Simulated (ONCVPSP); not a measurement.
# Pseudopotential generation for Mg: ONCV, LDA (Perdew-Wang 92)

Task: generate the file, and judge it by its errors in other configurations, its logarithmic derivatives, its ghosts and its cutoff.

The numbers are computed with ONCVPSP 4.0.1.1 (patched build) (LDA (Perdew-Wang 92), scalar-relativistic, spin-unpolarised reference atom).

### Step 1. The atom and the settings

Typed settings, in words:

```
element                 : magnesium (Mg, Z = 12)
type                    : optimised norm-conserving Vanderbilt (ONCV)
frozen core             : [He]
valence charge          : 10
reference configuration : 2s2 2p6 3s2
partial waves           : 2s+3s: rc 1.35 bohr, ncon 4, nbas 7, qcut 7.7 1/bohr, 2 projectors; 2p: rc 1.15 bohr, ncon 4, nbas 7, qcut 13.8 1/bohr, 2 projectors, debl 1.3 Ha; d scattering state at 0.39 Ha: rc 1.45 bohr, ncon 4, nbas 7, qcut 5.7 1/bohr, 1 projector
local potential         : polynomial inside 0.85 bohr (lpopt 5, dvloc0 0 Ha)
core correction         : Teter function, fcfact 4, rcfact 1.05
```

The nodes and maxima of the atom's own shells, from an earlier all-electron run, set the scale for the radii.

All-electron outer shells of the reference configuration (LDA (PZ), scalar-relativistic, ld1.x):

```
shell  level (eV)  outermost node (bohr)  outermost maximum (bohr)
   1s    -1253.43                      –                      0.09
   2s      -79.28                   0.18                      0.55
   2p      -46.72                      –                      0.48
   3s       -4.79                   0.90                      2.53
   3p       -1.38                   0.96                      3.50
```

### Step 2. The generation run

Mg.dat reads:

```
# ATOM AND REFERENCE CONFIGURATION
# atsym  z   nc   nv     iexc    psfile
  Mg 12.00    1    3  -001012      upf
#
#   n    l    f
    1    0    2.00
    2    0    2.00
    2    1    6.00
    3    0    2.00
#
# PSEUDOPOTENTIAL AND OPTIMIZATION
# lmax
    2
#
#   l,   rc,      ep,       ncon, nbas, qcut
    0    1.35    0.00    4    7    7.70
    1    1.15    0.00    4    7   13.80
    2    1.45    0.39    4    7    5.70
#
# LOCAL POTENTIAL
# lloc, lpopt,  rc(5),   dvloc0
    4    5    0.85    0.00
#
# VANDERBILT-KLEINMAN-BYLANDER PROJECTORs
# l, nproj, debl
    0    2    2.00
    1    2    1.30
    2    1    2.80
#
# MODEL CORE CHARGE
# icmod, fcfact, rcfact
    3    4.00    1.05
#
# LOG DERIVATIVE ANALYSIS
# epsh1, epsh2, depsh
   -4.00    5.00    0.02
#
# OUTPUT GRID
# rlmax, drl
    6.00    0.01
#
# TEST CONFIGURATIONS
# ncnf
    4
# nvcnf
#   n    l    f
    3
    2    0    2.00
    2    1    6.00
    3    0    1.00
#
    3
    2    0    2.00
    2    1    6.00
    3    0    0.00
#
    3
    2    0    2.00
    2    1    6.00
    3    0    1.50
#
    4
    2    0    2.00
    2    1    6.00
    3    0    1.00
    3    1    1.00
#
```

Run with:

```sh
oncvpsp.x < Mg.dat > Mg.out
```

The output, Mg.out (without the consistency checks and plot data):

```text
ONCVPSP  (Optimized Norm-Conservinng Vanderbilt PSeudopotential)
scalar-relativistic version 4.0.1.1, modified

#   n    l    f        energy (Ha)
    1    0    2.00    -4.6062488E+01
    2    0    2.00    -2.9141095E+00
    2    1    6.00    -1.7171481E+00
    3    0    2.00    -1.7573143E-01

Reference configufation results
  iterations    25
  all-electron total energy (Ha)   -1.99456229D+02

Begin loop to  construct optimized pseudo wave functions
and semi-local pseudopoentials for all angular momenta

Calculating optimized projector #   1

 for l=   0

    Fraction of norm inside rc  0.962172
    Optimizing pswf for qcut=   7.69 a_B^-1,  ecut=  29.55 Ha
    Residual kinetic energy error=  7.62D-06 Ha

    Energy error per electron        Cutoff
         Ha          eV             Ha
         0.01000     0.27211       15.64
         0.00100     0.02721       20.92
         0.00010     0.00272       25.16
         0.00001     0.00027       29.58

Calculating optimized projector #   2

 for l=   0

    Fraction of norm inside rc  0.040393
    Optimizing pswf for qcut=   7.69 a_B^-1,  ecut=  29.55 Ha
    Residual kinetic energy error=  9.43D-07 Ha

    Energy error per electron        Cutoff
         Ha          eV             Ha
         0.01000     0.27211        9.54
         0.00100     0.02721       15.07
         0.00010     0.00272       19.84
         0.00001     0.00027       23.77

WARNING wellstate: negative energy specified for n= 3 l=  1
WARNING scattering state with energy  0.25000000
WARNING will be used for the first projector

   Wellstate for l =  1  n =  3
     eigenvalue =   0.2500
     asymptotic potential =   0.7500
     half-point radius =  3.2399

Calculating optimized projector #   1

 for l=   1

    Fraction of norm inside rc  0.890946
    Optimizing pswf for qcut=  13.79 a_B^-1,  ecut=  95.07 Ha
    Residual kinetic energy error=  1.32D-07 Ha

    Energy error per electron        Cutoff
         Ha          eV             Ha
         0.01000     0.27211       53.16
         0.00100     0.02721       65.32
         0.00010     0.00272       74.87
         0.00001     0.00027       82.91

Calculating optimized projector #   2

 for l=   1

    Fraction of norm inside rc  0.053669
    Optimizing pswf for qcut=  13.79 a_B^-1,  ecut=  95.07 Ha
    Residual kinetic energy error=  1.20D-07 Ha

    Energy error per electron        Cutoff
         Ha          eV             Ha
         0.01000     0.27211       43.42
         0.00100     0.02721       58.69
         0.00010     0.00272       71.11
         0.00001     0.00027       80.92

   Wellstate for l =  2  n =  3
     eigenvalue =   0.3900
     asymptotic potential =   0.8900
     half-point radius =  4.3729

Calculating optimized projector #   1

 for l=   2

    Fraction of norm inside rc  0.042596
    Optimizing pswf for qcut=   5.69 a_B^-1,  ecut=  16.19 Ha
    Residual kinetic energy error=  2.43D-04 Ha

    Energy error per electron        Cutoff
         Ha          eV             Ha
         0.01000     0.27211        5.14
         0.00100     0.02721       11.89
         0.00010     0.00272       20.28
         0.00001     0.00027       70.69

Construct Vanderbilt / Kleinmman-Bylander projectors

B matrix Hermiticity error, ll=   0
   1   2    1.5126E-04

  Orthonormal projector coefficients  4.2488E+00  4.1933E-01

B matrix Hermiticity error, ll=   1
   1   2    1.4096E-04

  Orthonormal projector coefficients -9.8533E+00 -2.6284E+00

Model core correction analysis
  based on d2Exc/dn_idn_j

d2excae - all-electron derivatives

   -6.685149D-02   -6.141893D-02   -3.279487D-03
   -6.141959D-02   -6.413569D-02   -3.891284D-03
   -3.279372D-03   -3.890864D-03   -3.598408D-02

d2excps - pseudofunction derivatives with no core correction

   -6.974264D-02   -6.580631D-02   -3.568569D-03
   -6.580669D-02   -6.603289D-02   -4.019168D-03
   -3.568558D-03   -4.018762D-03   -3.600305D-02

rms 2nd derivative error    2.372393E-03

rmatch, rhocmatch    0.2309   60.2523

Teter function model core charge with specified parameters

d2excps - pseudofunction derivatives with core correction

   -6.675380D-02   -6.489683D-02   -3.401681D-03
   -6.489683D-02   -6.565538D-02   -3.968983D-03
   -3.401568D-03   -3.968573D-03   -3.599373D-02

rms 2nd derivative error    1.717495E-03

Pseudoatom total energy  -62.235499

Diagnostic tests using Vanderbilt-Kleinman-Bylander pseudopotentials
  1 or more projectors used as specified by nproj input data

   l    rcore       rmatch      e in        delta e   norm test  slope test

   0   1.3566920   1.3978841  -2.9141095   0.0000059   1.0001152   1.0001006
   0   1.3566920   1.3978841  -0.1757314   0.0000023   1.0000252   1.0000188

   1   1.1543454   1.1893939  -1.7171481  -0.0000068   1.0001083   1.0001212
   1   1.1543454   1.1893939   0.2500000   0.0000099   1.0001952   1.0001952

   2   1.4576627   1.5019205   0.3900000   0.0000133   1.0000018   1.0000018

 Testing for bound ghosts
   n   l    E NL Schr. Eq   E Basis Diag.   E Cutoff

   1   0       -2.914104       -2.914101    103.18
   2   0       -0.175729       -0.029714    103.18

   2   1       -1.717155       -1.716896    167.29

 Testing for highly-localized positive-energy ghosts
       l    <radius>/rc     E Basis Diag.   E Cutoff

Test configuration 0

   n   l     f        eae           eps        diff
   1   0  2.0000  -46.06248790
   2   0  2.0000   -2.91410945   -2.91410358    5.88D-06
   2   1  6.0000   -1.71714805   -1.71715487   -6.82D-06
   3   0  2.0000   -0.17573143   -0.17572911    2.31D-06

    Total energies and differences
      AE_ref= -1.99456229D+02  AE_tst= -1.99456229D+02  dif=  0.00D+00
      PS_ref= -6.22354989D+01  PS_tst= -6.22354989D+01  dif=  1.71D-13
      PSP excitation error= -1.71D-13

Test configuration 1

   n   l     f        eae           eps        diff
   1   0  2.0000  -46.40244118
   2   0  2.0000   -3.24899108   -3.24944704   -4.56D-04
   2   1  6.0000   -2.05151212   -2.05173032   -2.18D-04
   3   0  1.0000   -0.42340313   -0.42341755   -1.44D-05

    Total energies and differences
      AE_ref= -1.99456229D+02  AE_tst= -1.99159742D+02  dif=  2.96D-01
      PS_ref= -6.22354989D+01  PS_tst= -6.19390020D+01  dif=  2.96D-01
      PSP excitation error= -9.93D-06

Test configuration 2

   n   l     f        eae           eps        diff
   1   0  2.0000  -46.81771190
   2   0  2.0000   -3.65502956   -3.65642617   -1.40D-03
   2   1  6.0000   -2.45626538   -2.45702638   -7.61D-04

    Total energies and differences
      AE_ref= -1.99456229D+02  AE_tst= -1.98606909D+02  dif=  8.49D-01
      PS_ref= -6.22354989D+01  PS_tst= -6.13861180D+01  dif=  8.49D-01
      PSP excitation error= -6.08D-05

Test configuration 3

   n   l     f        eae           eps        diff
   1   0  2.0000  -46.22178126
   2   0  2.0000   -3.07142590   -3.07159748   -1.72D-04
   2   1  6.0000   -1.87426267   -1.87434834   -8.57D-05
   3   0  1.5000   -0.29494756   -0.29494943   -1.87D-06

    Total energies and differences
      AE_ref= -1.99456229D+02  AE_tst= -1.99339028D+02  dif=  1.17D-01
      PS_ref= -6.22354989D+01  PS_tst= -6.21182957D+01  dif=  1.17D-01
      PSP excitation error= -2.24D-06

Test configuration 4

   n   l     f        eae           eps        diff
   1   0  2.0000  -46.13954840
   2   0  2.0000   -2.98998691   -2.99044826   -4.61D-04
   2   1  6.0000   -1.79242991   -1.79296905   -5.39D-04
   3   0  1.0000   -0.21186727   -0.21187043   -3.17D-06
   3   1  1.0000   -0.07813397   -0.07813579   -1.81D-06

    Total energies and differences
      AE_ref= -1.99456229D+02  AE_tst= -1.99326824D+02  dif=  1.29D-01
      PS_ref= -6.22354989D+01  PS_tst= -6.21060909D+01  dif=  1.29D-01
      PSP excitation error= -3.05D-06
```

Run time: 3.9 s. Hardware: 1 thread of Neoverse-N1, shared host.

The projector energies used in the p channel were -1.717, 0.250 Ha; the program set a typed value aside.

All-electron and pseudo partial waves u(r) = r·R(r), from the program's wave files:

```tsv
r (bohr)	2p AE	2p PS	2s AE	2s PS
0.072	0.1822	0.0684	-0.5578	0.2480
0.145	0.4975	0.2591	-0.2363	0.4862
0.217	0.7730	0.5203	0.2524	0.6963
0.290	0.9720	0.7970	0.6795	0.8745
0.362	1.0893	1.0265	0.9741	1.0098
0.435	1.1421	1.1784	1.1484	1.1026
0.507	1.1461	1.2393	1.2233	1.1510
0.580	1.1165	1.2233	1.2283	1.1598
0.652	1.0655	1.1556	1.1863	1.1340
0.725	1.0007	1.0614	1.1145	1.0806
0.798	0.9289	0.9621	1.0263	1.0074
0.870	0.8556	0.8700	0.9325	0.9233
0.942	0.7826	0.7871	0.8377	0.8340
1.015	0.7109	0.7116	0.7446	0.7434
1.088	0.6427	0.6427	0.6569	0.6567
1.160	0.5797	0.5796	0.5772	0.5771
1.232	0.5212	0.5211	0.5047	0.5046
1.305	0.4666	0.4666	0.4386	0.4385
1.378	0.4168	0.4168	0.3798	0.3798
1.450	0.3722	0.3721	0.3286	0.3285
1.522	0.3318	0.3318	0.2835	0.2835
1.595	0.2949	0.2948	0.2436	0.2436
1.668	0.2618	0.2617	0.2090	0.2090
1.740	0.2325	0.2325	0.1793	0.1793
1.812	0.2063	0.2063	0.1536	0.1536
1.885	0.1826	0.1826	0.1312	0.1312
```

Densities times 4π (e/bohr³); a dash where the program caps the true core:

```tsv
r (bohr)	pseudo valence	true core	model core
0.072	30.49	–	181.9
0.217	56.19	82.83	14.96
0.362	64.56	3.264	0.0001086
0.507	46.55	0.1388	0.0001317
0.652	25.05	0.006222	2.335e-05
0.798	11.93	0.000284	0
0.942	5.758	1.387e-05	0
1.088	2.856	6.896e-07	0
1.232	1.487	0	0
1.378	0.8159	0	0
1.522	0.495	0	0
1.668	0.3336	0	0
1.812	0.2506	0	0
```

### Step 3. Transferability, from the output's test configurations

Excitation and ionisation energies from 2s2 2p6 3s2, with the error of the potential.

| valence configuration | charge | ΔE all-electron (eV) | error AE − PS (meV) |
| --- | --- | --- | --- |
| 2s2 2p6 3s1 | +1 | 8.068 | -0.3 |
| 2s2 2p6 3s0 | +2 | 23.111 | -1.7 |
| 2s2 2p6 3s1.5 | +0.5 | 3.189 | -0.1 |
| 2s2 2p6 3s1 3p1 | 0 | 3.521 | -0.1 |

### Step 4. Logarithmic derivatives

Taken from the files of the generation run. The phase is arctan(r·R′/R) of the radial function R, unwrapped, with energies in Ha. A pole is an energy at which the radial function vanishes at the test radius. The pseudo phase is shifted by a multiple of π to meet the all-electron one at the reference energy. Levels narrower than the energy grid can be missing from the poles. The last column is the largest difference on the grid between −0.5 and +0.5 Ha.

| channel | radius (bohr) | reference (Ha) | poles AE | poles PS | window around the reference with phases within 0.05 rad (Ha) | largest difference near zero (rad) |
| --- | --- | --- | --- | --- | --- | --- |
| s | 1.37 | -0.18 | -2.58 | -2.58 | the whole range | 0.000 |
| p | 1.17 | -1.72 | -0.98 | -0.98 | the whole range | 0.000 |
| d | 1.48 | 0.39 | 4.33 | 4.48 | the whole range | 0.000 |

Phases (rad) along the scan:

```tsv
E (Ha)	d AE	d PS	p AE	p PS
-3.98	1.284	1.284	0.963	0.963
-3.50	1.264	1.264	0.818	0.818
-3.02	1.239	1.239	0.537	0.537
-2.54	1.208	1.208	-0.070	-0.070
-2.06	1.168	1.169	-0.866	-0.866
-1.58	1.116	1.116	-1.312	-1.312
-1.10	1.042	1.042	-1.533	-1.533
-0.62	0.932	0.932	-1.671	-1.671
-0.14	0.755	0.755	-1.778	-1.778
0.34	0.448	0.448	-1.879	-1.879
0.82	-0.054	-0.054	-1.988	-1.988
1.30	-0.609	-0.607	-2.125	-2.125
1.78	-0.984	-0.980	-2.314	-2.314
2.26	-1.202	-1.196	-2.593	-2.592
2.74	-1.336	-1.329	-2.990	-2.988
3.22	-1.427	-1.419	-3.438	-3.436
3.70	-1.497	-1.486	-3.804	-3.801
4.18	-1.554	-1.541	-4.051	-4.048
4.66	-1.607	-1.588	-4.213	-4.210
```

### Step 5. Plane-wave cutoff and ghosts

Read off the output, the cutoffs (Ha) at which the residual kinetic energy of the hardest occupied pseudo-wave falls to 1 and 0.1 mHa per electron: 65 Ha and 75 Ha.

The program's own ghost test: no bound ghost flagged; no localised positive-energy state flagged.

Cutoff (Ha) at which the first wave of each channel reaches a given error (Ha per electron):

```tsv
error	s	p	d
1.0e-02	15.6	53.2	5.1
3.2e-03	18.5	59.6	8.5
1.0e-03	20.9	65.3	11.9
3.2e-04	23.1	70.5	15.5
1.0e-04	25.2	74.9	20.3
3.2e-05	27.0	79.3	56.2
1.0e-05	29.6	82.9	70.7
```

### Step 6. Summary of results

| quantity | value |
| --- | --- |
| cutoffs for 1 and 0.1 mHa per electron, occupied waves | 65 Ha and 75 Ha |
| bound ghosts | none found |
| GHOST(+) flags | none at low energy |
| largest test error (AE − PS) | -1.7 meV, for 2s2 2p6 3s0 |
| largest phase difference near zero energy, channels read | 0.000 rad |
| rms error of d²Exc/dn², without and with the model core | 2.37 and 1.72 mHa |
| projector energies reset by the program | p: -1.717, 0.250 Ha |

The worst unpolarised test, 2s2 2p6 3s0, is off by 1.7 meV on 23.1 eV; by total energies transferability rates as very good. By its cutoff, 65 Ha for the looser tolerance, it is very hard. At the looser tolerance the 2p wave is the slowest; 2s needs 21 Ha. The program's ghost test flags no bound state. Near zero energy the phases of the channels with partial waves agree within 0.001 rad.
